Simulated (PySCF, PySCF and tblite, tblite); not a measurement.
# C7H11N: conformers and averaged spectra

Aim: find the conformers of C7H11N (`N#CC1CCCCC1`), weigh them, and average their properties.

Computed with tblite 0.8.0 (tight binding) and PySCF 2.14.0 (DFT, with response routines of our own); each step states its level. Atoms count from 0 throughout.

### Step 1. The molecule as given

19 atoms, charge 0, multiplicity 1; geometry from: MMFF94s geometry.

Bonds of the start (Å): C1–C2 1.47, C2–C3 1.53, C2–C7 1.54, C2–H8 1.10, C3–C4 1.53, C3–H10 1.11, C3–H9 1.09, C4–C5 1.53, C4–H11 1.10, C4–H12 1.10, C5–C6 1.53, C5–H13 1.09, C5–H14 1.09, C6–C7 1.53, C6–H15 1.11, C6–H16 1.09, C7–H17 1.10, C7–H18 1.09, N0–C1 1.17.

### Step 2. GFN2-xTB relaxation, conformer 1

What the job is given:

```
{"job": {"xc": "GFN2-xTB", "basis": "xTB", "kind": "relax"}, "charge": 0, "multiplicity": 1}
N      3.622000     0.037200    -1.080600
C      2.574500     0.027400    -0.563100
C      1.276100    -0.002600     0.120800
C      0.481400    -1.248100    -0.290200
C     -0.910600    -1.276200     0.354300
C     -1.697100    -0.007200     0.017100
C     -0.917300     1.251300     0.408600
C      0.479800     1.275900    -0.211800
H      1.440700    -0.029800     1.203300
H      0.380600    -1.309600    -1.370100
H      1.027500    -2.157300     0.022400
H     -1.466300    -2.154200    -0.007400
H     -0.821600    -1.374400     1.445300
H     -2.652000    -0.024000     0.537700
H     -1.912900     0.029300    -1.053200
H     -0.828200     1.294600     1.516700
H     -1.476000     2.141500     0.105400
H      0.374400     1.374500    -1.304700
H      1.015300     2.160900     0.141900
```

Started as:

```
$ OMP_NUM_THREADS=1 python ens_run.py task.json out
```

This one command runs the whole study; its stages follow in the order run.

Log:

```text
step      E/eV     max force
  0    -639.48015    3.077
  1    -639.33817    8.816
  2    -639.54022    0.773
  3    -639.54749    0.413
  4    -639.56027    0.452
  5    -639.56281    0.244
  6    -639.56522    0.149
  7    -639.56686    0.205
  8    -639.56861    0.201
  9    -639.56965    0.108
 10    -639.57068    0.103
 11    -639.57194    0.197
 12    -639.57348    0.219
 13    -639.57470    0.120
 14    -639.57538    0.056
 15    -639.57581    0.074
 16    -639.57612    0.082
 17    -639.57634    0.046
 18    -639.57651    0.036
 19    -639.57651    0.036
 20    -639.57659    0.050
 21    -639.57674    0.078
 22    -639.57685    0.024
 23    -639.57693    0.048
 24    -639.57713    0.085
 25    -639.57728    0.071
 26    -639.57740    0.030
 27    -639.57747    0.027
 28    -639.57753    0.039
 29    -639.57758    0.031
 30    -639.57762    0.018
 31    -639.57765    0.017
 32    -639.57768    0.026
 33    -639.57772    0.034
 34    -639.57776    0.029
 35    -639.57779    0.015
 36    -639.57781    0.027
 37    -639.57784    0.028
 38    -639.57786    0.018
 39    -639.57787    0.006
 40    -639.57788    0.004
 41    -639.57788    0.005
 42    -639.57788    0.003
```

The energy fell by 0.098 eV, and the atoms moved 0.05 Å (root mean square).

**GFN2-xTB relaxation, conformer 2**

What the job is given:

```
{"job": {"xc": "GFN2-xTB", "basis": "xTB", "kind": "relax"}, "charge": 0, "multiplicity": 1}
N      2.338700     0.068100    -2.237900
C      1.887800     0.157700    -1.175100
C      1.347100     0.254700     0.202600
C      0.732300    -1.069900     0.644600
C     -0.592200    -1.402400    -0.033000
C     -1.597300    -0.259000     0.093400
C     -1.011800     1.064900    -0.405100
C      0.316300     1.399300     0.295000
H      2.176500     0.496300     0.872700
H      1.436900    -1.899500     0.488900
H      0.553600    -1.035000     1.734200
H     -0.417600    -1.610900    -1.101000
H     -1.021300    -2.312400     0.401900
H     -1.881100    -0.155000     1.145400
H     -2.505700    -0.487800    -0.464000
H     -1.734700     1.869900    -0.209000
H     -0.860800     1.013400    -1.483200
H      0.717900     2.314200    -0.133800
H      0.105500     1.602400     1.355900
```

Log:

```text
step      E/eV     max force
  0    -639.47390    1.936
  1    -639.47478    4.133
  2    -639.51955    0.754
  3    -639.53186    0.506
  4    -639.53909    0.278
  5    -639.54724    0.266
  6    -639.54877    0.144
  7    -639.55091    0.194
  8    -639.55303    0.274
  9    -639.55537    0.234
 10    -639.55733    0.128
 11    -639.55964    0.181
 12    -639.56277    0.320
 13    -639.56662    0.338
 14    -639.56976    0.185
 15    -639.57158    0.097
 16    -639.57291    0.114
 17    -639.57411    0.147
 18    -639.57497    0.096
 19    -639.57551    0.052
 20    -639.57592    0.056
 21    -639.57633    0.083
 22    -639.57671    0.062
 23    -639.57697    0.034
 24    -639.57697    0.034
 25    -639.57706    0.037
 26    -639.57708    0.182
 27    -639.57729    0.027
 28    -639.57733    0.027
 29    -639.57755    0.027
 30    -639.57768    0.033
 31    -639.57786    0.029
 32    -639.57802    0.031
 33    -639.57818    0.033
 34    -639.57834    0.034
 35    -639.57850    0.030
 36    -639.57866    0.029
 37    -639.57879    0.030
 38    -639.57891    0.032
 39    -639.57901    0.027
 40    -639.57910    0.020
 41    -639.57917    0.020
 42    -639.57924    0.022
 43    -639.57932    0.023
 44    -639.57941    0.020
 45    -639.57950    0.021
 46    -639.57956    0.018
 47    -639.57960    0.013
 48    -639.57963    0.014
 49    -639.57965    0.009
 50    -639.57966    0.006
 51    -639.57967    0.006
 52    -639.57967    0.009
 53    -639.57968    0.008
 54    -639.57969    0.005
 55    -639.57969    0.005
 56    -639.57970    0.004
 57    -639.57970    0.007
 58    -639.57971    0.006
 59    -639.57971    0.004
 60    -639.57972    0.005
 61    -639.57972    0.005
 62    -639.57972    0.003
```

Relaxing gained 0.106 eV and moved the atoms by 0.09 Å on average (rms).

### Step 3. DFT optimisation, start 1: PBE0-D3(BJ)/def2-SVP

What the job is given:

```
{"job": {"kind": "geom", "xc": "PBE0", "basis": "def2-SVP", "d3": "d3bj", "grid": 1, "maxiter": 40}, "charge": 0, "multiplicity": 1}
N      3.558199     0.037459    -1.040945
C      2.543293     0.020803    -0.514228
C      1.251586     0.000286     0.127715
C      0.472947    -1.252211    -0.299155
C     -0.901074    -1.265390     0.363372
C     -1.681552    -0.004160     0.004484
C     -0.907808     1.240535     0.429742
C      0.466381     1.269688    -0.232147
H      1.415366    -0.027869     1.212724
H      0.357773    -1.248966    -1.385779
H      1.034613    -2.147741    -0.023942
H     -1.452747    -2.150302     0.040803
H     -0.782142    -1.322991     1.448256
H     -2.657528    -0.019516     0.493075
H     -1.848126     0.023850    -1.074868
H     -0.789419     1.241218     1.516269
H     -1.464027     2.138497     0.154194
H      0.350913     1.323845    -1.317447
H      1.023547     2.152217     0.090415
```

Log:

```text
step      E/eV     max force
  0     -8911.81799   1.8876
  1     -8911.87742   0.1892
  2     -8911.87878   0.0153
```

It took 42 s on 1 thread of Arm Neoverse V1, shared host; peak memory 0.69 GiB.

The energy fell by 0.061 eV, and the atoms moved 0.03 Å (root mean square).

### Step 4. DFT optimisation, start 2: PBE0-D3(BJ)/def2-SVP

What the job is given:

```
{"job": {"kind": "geom", "xc": "PBE0", "basis": "def2-SVP", "d3": "d3bj", "grid": 1, "maxiter": 40}, "charge": 0, "multiplicity": 1}
N      2.096186     0.027448    -2.253593
C      1.756001     0.128783    -1.166499
C      1.327477     0.256644     0.206735
C      0.723159    -1.068072     0.695798
C     -0.561865    -1.387779    -0.062393
C     -1.570836    -0.253326     0.090529
C     -0.977508     1.056622    -0.419817
C      0.304352     1.394994     0.335653
H      2.218467     0.495342     0.802071
H      1.447419    -1.875272     0.564438
H      0.506966    -0.976603     1.763093
H     -0.331159    -1.527899    -1.121106
H     -0.986621    -2.319950     0.315460
H     -1.840841    -0.145228     1.144330
H     -2.479958    -0.489172    -0.465315
H     -1.698839     1.867024    -0.296985
H     -0.754616     0.963110    -1.485346
H      0.733272     2.322877    -0.049697
H      0.079143     1.539708     1.395182
```

Log:

```text
step      E/eV     max force
  0     -8911.83020   1.9000
  1     -8911.88946   0.1552
  2     -8911.89076   0.0175
```

It took 42 s on 1 thread of Arm Neoverse V1, shared host; peak memory 0.7 GiB.

Gain 0.061 eV; displacement 0.04 Å root mean square.

### Step 5. Shieldings, conformer 1: PBE0/pcSseg-1

What the job is given:

```
{"job": {"xc": "PBE0", "basis": "pcSseg-1", "kind": "nmr", "pop": true}, "charge": 0, "multiplicity": 1}
N      3.619034     0.036822    -1.018907
C      2.577628     0.020875    -0.513806
C      1.253574     0.001132     0.102762
C      0.471038    -1.259137    -0.297484
C     -0.907859    -1.270553     0.351237
C     -1.693566    -0.004765     0.027407
C     -0.914508     1.246290     0.418086
C      0.464343     1.276634    -0.230143
H      1.416983    -0.027427     1.196113
H      0.369918    -1.274375    -1.396516
H      1.043961    -2.157572    -0.021048
H     -1.462977    -2.164815     0.026459
H     -0.792405    -1.358716     1.446690
H     -2.671651    -0.020826     0.533950
H     -1.904808     0.023491    -1.056625
H     -0.799508     1.276974     1.516698
H     -1.474383     2.153551     0.141008
H      0.362814     1.349475    -1.326830
H      1.032569     2.162193     0.093488
```

Log:

```text
coarse grid: 15488 points
cycle   1  E = -327.5712484187  dE =  9.053e-01  |g| = 4.913e-01  |ddm| = 3.870e+00
cycle   2  E = -327.4408471353  dE =  1.304e-01  |g| = 9.304e-01  |ddm| = 1.216e+00
cycle   3  E = -327.6282482506  dE = -1.874e-01  |g| = 1.607e-01  |ddm| = 8.024e-01
cycle   4  E = -327.6338136784  dE = -5.565e-03  |g| = 5.209e-02  |ddm| = 1.491e-01
cycle   5  E = -327.6344222415  dE = -6.086e-04  |g| = 1.004e-02  |ddm| = 5.694e-02
cycle   6  E = -327.6344457370  dE = -2.350e-05  |g| = 1.652e-03  |ddm| = 1.182e-02
cycle   7  E = -327.6344463417  dE = -6.046e-07  |g| = 4.062e-04  |ddm| = 1.952e-03
final grid: 148544 points
cycle   8  E = -327.6829249526  dE = -4.912e-05  |g| = 7.913e-03  |ddm| = 3.437e-02
cycle   9  E = -327.6829172456  dE =  7.707e-06  |g| = 9.792e-03  |ddm| = 1.523e-02
cycle  10  E = -327.6829412462  dE = -2.400e-05  |g| = 7.614e-04  |ddm| = 8.508e-03
cycle  11  E = -327.6829413824  dE = -1.362e-07  |g| = 1.097e-04  |ddm| = 9.812e-04
cycle  12  E = -327.6829413849  dE = -2.526e-09  |g| = 4.826e-05  |ddm| = 1.572e-04
cycle  13  E = -327.6829413851  dE = -2.317e-10  |g| = 3.768e-05  |ddm| = 6.143e-05
cycle  14  E = -327.6829413854  dE = -3.043e-10  |g| = 3.071e-06  |ddm| = 2.686e-05
converged SCF energy = -327.6829413854

GIAO shielding tensors (ppm)
atom      isotropic    diamagn.    paramagn.     s11        s22        s33       span
  0 N      -35.194     339.802    -374.996   -200.001   -196.828    291.247    491.248
  1 C       56.872     258.210    -201.338    -66.408    -58.784    295.808    362.216
  2 C      155.570     247.363     -91.793    147.229    153.582    165.899     18.670
  3 C      152.020     246.007     -93.987    145.858    150.939    159.261     13.403
  4 C      156.829     245.764     -88.935    153.471    158.363    158.653      5.182
  5 C      157.226     246.178     -88.952    152.944    157.282    161.452      8.508
  6 C      156.830     245.762     -88.932    153.468    158.366    158.655      5.187
  7 C      152.026     246.005     -93.979    145.869    150.949    159.260     13.391
  8 H       29.410      29.589      -0.180     25.588     28.818     33.823      8.235
  9 H       30.004      30.299      -0.295     26.477     28.793     34.742      8.265
 10 H       29.427      29.391       0.036     24.555     28.232     35.494     10.939
 11 H       29.607      28.795       0.812     24.628     27.433     36.761     12.133
 12 H       30.168      29.846       0.322     26.297     28.233     35.973      9.676
 13 H       29.732      28.649       1.083     24.915     27.367     36.913     11.997
 14 H       30.169      29.807       0.362     26.628     27.970     35.911      9.283
 15 H       30.168      29.844       0.324     26.297     28.233     35.974      9.677
 16 H       29.607      28.793       0.814     24.629     27.433     36.761     12.132
 17 H       30.004      30.297      -0.293     26.477     28.792     34.741      8.265
 18 H       29.427      29.388       0.039     24.555     28.232     35.495     10.940
```

It took 29 s on 1 thread of Arm Neoverse V1, shared host; peak memory 1 GiB.

Key values: HOMO -8.85 eV, LUMO 0.87 eV; dipole 4.44 D.

### Step 6. Single-point energy, conformer 1: PBE0/def2-TZVP

Changed since step 5:

```diff
@@ -1,2 +1,2 @@
-{"job": {"xc": "PBE0", "basis": "pcSseg-1", "kind": "nmr", "pop": true}, "charge": 0, "multiplicity": 1}
+{"job": {"xc": "PBE0", "basis": "def2-TZVP", "kind": "sp"}, "charge": 0, "multiplicity": 1}
 N      3.619034     0.036822    -1.018907
```

Log:

```text
coarse grid: 15488 points
cycle   1  E = -327.7882101782  dE =  8.932e-01  |g| = 5.159e-01  |ddm| = 3.201e+00
cycle   2  E = -327.6534799418  dE =  1.347e-01  |g| = 9.536e-01  |ddm| = 2.160e+00
cycle   3  E = -327.8485350300  dE = -1.951e-01  |g| = 1.772e-01  |ddm| = 1.568e+00
cycle   4  E = -327.8549579177  dE = -6.423e-03  |g| = 6.255e-02  |ddm| = 1.686e-01
cycle   5  E = -327.8558332821  dE = -8.754e-04  |g| = 1.332e-02  |ddm| = 8.286e-02
cycle   6  E = -327.8558754170  dE = -4.213e-05  |g| = 1.865e-03  |ddm| = 1.820e-02
cycle   7  E = -327.8558761635  dE = -7.464e-07  |g| = 5.682e-04  |ddm| = 3.466e-03
final grid: 148544 points
cycle   8  E = -327.8377305550  dE = -1.056e-04  |g| = 7.963e-03  |ddm| = 1.162e-01
cycle   9  E = -327.8377232889  dE =  7.266e-06  |g| = 9.564e-03  |ddm| = 1.740e-02
cycle  10  E = -327.8377459779  dE = -2.269e-05  |g| = 1.031e-03  |ddm| = 8.520e-03
cycle  11  E = -327.8377462065  dE = -2.286e-07  |g| = 3.469e-04  |ddm| = 1.939e-03
cycle  12  E = -327.8377462160  dE = -9.424e-09  |g| = 2.804e-04  |ddm| = 7.168e-04
cycle  13  E = -327.8377462326  dE = -1.659e-08  |g| = 3.499e-05  |ddm| = 2.363e-04
cycle  14  E = -327.8377462328  dE = -2.765e-10  |g| = 4.868e-06  |ddm| = 4.021e-05
converged SCF energy = -327.8377462328
```

Wall time 31 s (1 thread of Arm Neoverse V1, shared host); peak memory 1.1 GiB.

This run: HOMO -8.78 eV, LUMO 0.68 eV; dipole 4.54 D.

### Step 7. Shieldings, conformer 2: PBE0/pcSseg-1

What the job is given:

```
{"job": {"xc": "PBE0", "basis": "pcSseg-1", "kind": "nmr", "pop": false}, "charge": 0, "multiplicity": 1}
N      2.166037     0.040913    -2.276029
C      1.807861     0.136468    -1.179048
C      1.331043     0.255649     0.200470
C      0.725311    -1.073480     0.683310
C     -0.574185    -1.396513    -0.044205
C     -1.581565    -0.257050     0.076803
C     -0.992349     1.065114    -0.405262
C      0.305518     1.396005     0.321611
H      2.215532     0.495563     0.813759
H      1.457644    -1.886820     0.563637
H      0.533098    -0.972522     1.765247
H     -0.355057    -1.582081    -1.110514
H     -0.999363    -2.332208     0.352292
H     -1.887966    -0.153893     1.134056
H     -2.496584    -0.495302    -0.488526
H     -1.715729     1.884197    -0.266590
H     -0.794164     1.005887    -1.490010
H      0.740175     2.334862    -0.054983
H      0.104941     1.544464     1.396519
```

Log:

```text
coarse grid: 15488 points
cycle   1  E = -327.5694495680  dE =  9.012e-01  |g| = 4.921e-01  |ddm| = 3.831e+00
cycle   2  E = -327.4432254705  dE =  1.262e-01  |g| = 9.169e-01  |ddm| = 1.153e+00
cycle   3  E = -327.6266023565  dE = -1.834e-01  |g| = 1.683e-01  |ddm| = 7.410e-01
cycle   4  E = -327.6326871830  dE = -6.085e-03  |g| = 5.254e-02  |ddm| = 1.564e-01
cycle   5  E = -327.6332975509  dE = -6.104e-04  |g| = 8.423e-03  |ddm| = 5.238e-02
cycle   6  E = -327.6333134710  dE = -1.592e-05  |g| = 1.733e-03  |ddm| = 1.050e-02
cycle   7  E = -327.6333141713  dE = -7.003e-07  |g| = 3.716e-04  |ddm| = 2.387e-03
final grid: 148544 points
cycle   8  E = -327.6828728680  dE = -5.048e-05  |g| = 8.529e-03  |ddm| = 3.279e-02
cycle   9  E = -327.6828633485  dE =  9.520e-06  |g| = 1.063e-02  |ddm| = 1.671e-02
cycle  10  E = -327.6828916667  dE = -2.832e-05  |g| = 9.630e-04  |ddm| = 9.519e-03
cycle  11  E = -327.6828917871  dE = -1.204e-07  |g| = 6.195e-04  |ddm| = 1.216e-03
cycle  12  E = -327.6828918660  dE = -7.891e-08  |g| = 1.148e-04  |ddm| = 4.488e-04
cycle  13  E = -327.6828918689  dE = -2.835e-09  |g| = 2.654e-05  |ddm| = 1.101e-04
cycle  14  E = -327.6828918690  dE = -1.753e-10  |g| = 3.656e-06  |ddm| = 3.549e-05
converged SCF energy = -327.6828918690

GIAO shielding tensors (ppm)
atom      isotropic    diamagn.    paramagn.     s11        s22        s33       span
  0 N      -39.631     339.954    -379.585   -213.438   -200.064    294.607    508.045
  1 C       57.210     260.936    -203.726    -65.573    -55.366    292.570    358.143
  2 C      156.685     248.845     -92.160    145.985    155.073    168.997     23.012
  3 C      152.824     246.084     -93.260    147.323    151.987    159.162     11.840
  4 C      160.318     246.621     -86.303    154.673    161.157    165.124     10.451
  5 C      156.356     246.415     -90.059    152.284    157.135    159.649      7.366
  6 C      160.321     246.638     -86.317    154.639    161.176    165.148     10.509
  7 C      152.765     246.089     -93.324    147.245    151.878    159.172     11.927
  8 H       28.823      28.855      -0.032     24.802     26.388     35.278     10.476
  9 H       29.495      29.405       0.090     25.039     27.433     36.014     10.975
 10 H       30.005      30.349      -0.345     26.356     27.734     35.924      9.567
 11 H       29.520      30.618      -1.099     26.201     27.942     34.416      8.215
 12 H       29.815      29.149       0.666     24.756     27.515     37.172     12.417
 13 H       30.180      30.064       0.117     26.239     28.169     36.133      9.894
 14 H       29.593      29.162       0.431     24.873     27.265     36.641     11.768
 15 H       29.815      29.157       0.659     24.759     27.515     37.172     12.413
 16 H       29.516      30.630      -1.114     26.194     27.946     34.407      8.213
 17 H       29.493      29.415       0.078     25.039     27.432     36.009     10.969
 18 H       30.002      30.350      -0.348     26.354     27.732     35.921      9.567
```

It took 29 s on 1 thread of Arm Neoverse V1, shared host; peak memory 1 GiB.

Key values: HOMO -8.84 eV, LUMO 0.67 eV; dipole 4.04 D.

### Step 8. Single-point energy, conformer 2: PBE0/def2-TZVP

Changed since step 7:

```diff
@@ -1,2 +1,2 @@
-{"job": {"xc": "PBE0", "basis": "pcSseg-1", "kind": "nmr", "pop": false}, "charge": 0, "multiplicity": 1}
+{"job": {"xc": "PBE0", "basis": "def2-TZVP", "kind": "sp"}, "charge": 0, "multiplicity": 1}
 N      2.166037     0.040913    -2.276029
```

Log:

```text
coarse grid: 15488 points
cycle   1  E = -327.7857783780  dE =  8.895e-01  |g| = 5.170e-01  |ddm| = 3.208e+00
cycle   2  E = -327.6554957504  dE =  1.303e-01  |g| = 9.394e-01  |ddm| = 1.889e+00
cycle   3  E = -327.8463340117  dE = -1.908e-01  |g| = 1.843e-01  |ddm| = 1.371e+00
cycle   4  E = -327.8532264558  dE = -6.892e-03  |g| = 6.439e-02  |ddm| = 1.699e-01
cycle   5  E = -327.8541497678  dE = -9.233e-04  |g| = 1.105e-02  |ddm| = 6.647e-02
cycle   6  E = -327.8541778230  dE = -2.806e-05  |g| = 1.895e-03  |ddm| = 1.302e-02
cycle   7  E = -327.8541786240  dE = -8.010e-07  |g| = 5.831e-04  |ddm| = 3.554e-03
final grid: 148544 points
cycle   8  E = -327.8371805818  dE = -1.065e-04  |g| = 8.510e-03  |ddm| = 1.528e-01
cycle   9  E = -327.8371721440  dE =  8.438e-06  |g| = 1.022e-02  |ddm| = 2.152e-02
cycle  10  E = -327.8371980482  dE = -2.590e-05  |g| = 1.223e-03  |ddm| = 9.466e-03
cycle  11  E = -327.8371982785  dE = -2.303e-07  |g| = 7.171e-04  |ddm| = 1.979e-03
cycle  12  E = -327.8371983770  dE = -9.844e-08  |g| = 2.064e-04  |ddm| = 7.980e-04
cycle  13  E = -327.8371983862  dE = -9.241e-09  |g| = 3.275e-05  |ddm| = 1.647e-04
cycle  14  E = -327.8371983865  dE = -2.640e-10  |g| = 5.699e-06  |ddm| = 4.776e-05
converged SCF energy = -327.8371983865
```

It took 33 s on 1 thread of Arm Neoverse V1, shared host; peak memory 1.1 GiB.

In short: HOMO -8.78 eV, LUMO 0.54 eV; dipole 4.11 D.

(Continued in part 2 of 2.)
